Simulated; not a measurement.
# ZrHS2: the cost of one run

Computed with an electronic-structure code (DFT PBE+D3(BJ), scalar-relativistic, plane waves, PAW, unless a step's input says otherwise).

### Step 1. The starting structure

It takes space group P3m1 (No. 156, trigonal). Conventional cell: a = 3.649 Å, b = 3.649 Å, c = 19.917 Å, α = 90.00°, β = 90.00°, γ = 120.00°. S (site symmetry 3m) is surrounded by 3 Zr at 2.56 Å. Zr (site symmetry 3m) has 6 S at 2.56 Å in its first shell of neighbours. S (site symmetry 3m) has 1 H at 1.10 Å in its first shell of neighbours. Around H (site symmetry 3m) lie 1 S at 1.10 Å.

Structure file:

```cif
data_structure
_symmetry_space_group_name_H-M 'P3m1'
_symmetry_Int_Tables_number 156
_cell_length_a 3.6488
_cell_length_b 3.6488
_cell_length_c 19.9172
_cell_angle_alpha 90.000
_cell_angle_beta 90.000
_cell_angle_gamma 120.000
_cell_volume 229.65
loop_
_atom_site_label
_atom_site_type_symbol
_atom_site_symmetry_multiplicity
_atom_site_Wyckoff_symbol
_atom_site_fract_x
_atom_site_fract_y
_atom_site_fract_z
_atom_site_occupancy
S1 S 1 c 0.66667 0.33333 0.20083 1
Zr1 Zr 1 a 0.00000 0.00000 0.27406 1
S2 S 1 b 0.33333 0.66667 0.34730 1
H1 H 1 b 0.33333 0.66667 0.40252 1
```

This is the geometry of the first run shown, built on a cell relaxed beforehand with the same method.

### Step 2. Plan of the line

Atoms count from 1 in the order of the input.

H is moved along a line over the surface and along the normal, above a rigid substrate.

- position of H4 along the first surface vector, from above S3: 6 values from 0.00 to 3.04 Å, periodic
- height of H4 above the plane of S3: 8 values from −0.13 to 3.11 Å

Nothing else is relaxed. Points are written as (first, second).

### Step 3. Point (0.00 Å, 1.10 Å)

The cell repeats along c, and a dipole correction in the vacuum removes the field between the copies.

input.yaml

```yaml
crystal:
  lattice:
    - [3.6488385572, 0.0, 0.0]
    - [-1.8244192786, 3.1599868848, 0.0]
    - [0.0, 0.0, 19.9171502199]
  atoms:
    - { symbol: S, position: [0.6666666667, 0.3333333333, 0.2008319441] }
    - { symbol: Zr, position: [0.0, 0.0, 0.2740640629] }
    - { symbol: S, position: [0.3333333333, 0.6666666667, 0.3472961816] }
    - { symbol: H, position: [0.3333333333, 0.6666666667, 0.4025249662], spin: 1.0 }
basis:
  ecutwfc: 420
kpoints:
  mp_grid: { grid: [9, 9, 1] }
hamiltonian:
  xc: pbe
  pseudopotentials: { kind: paw, paw: { folder: soft_1 } }
  dispersion: d3bj
scf:
  occupations: { method: gaussian, width: 0.05 }
output:
  forces: true
  eigenvalues: true
  populations: true
magnetization:
  spin_polarized: true
efield:
  axis: 3
  dipole_correction: true
  ramp_width: 0.04
```

The run is started by

```
> dft run input.yaml --threads 1 --pin off --max-ram 3072MiB --backend cpu --events-out ev --progress --plain --runs-dir out
```

Q: Estimate wall time and peak memory on 1 thread of Arm Neoverse V1, shared host.

About 25 s, with a peak of 0.42 GiB.
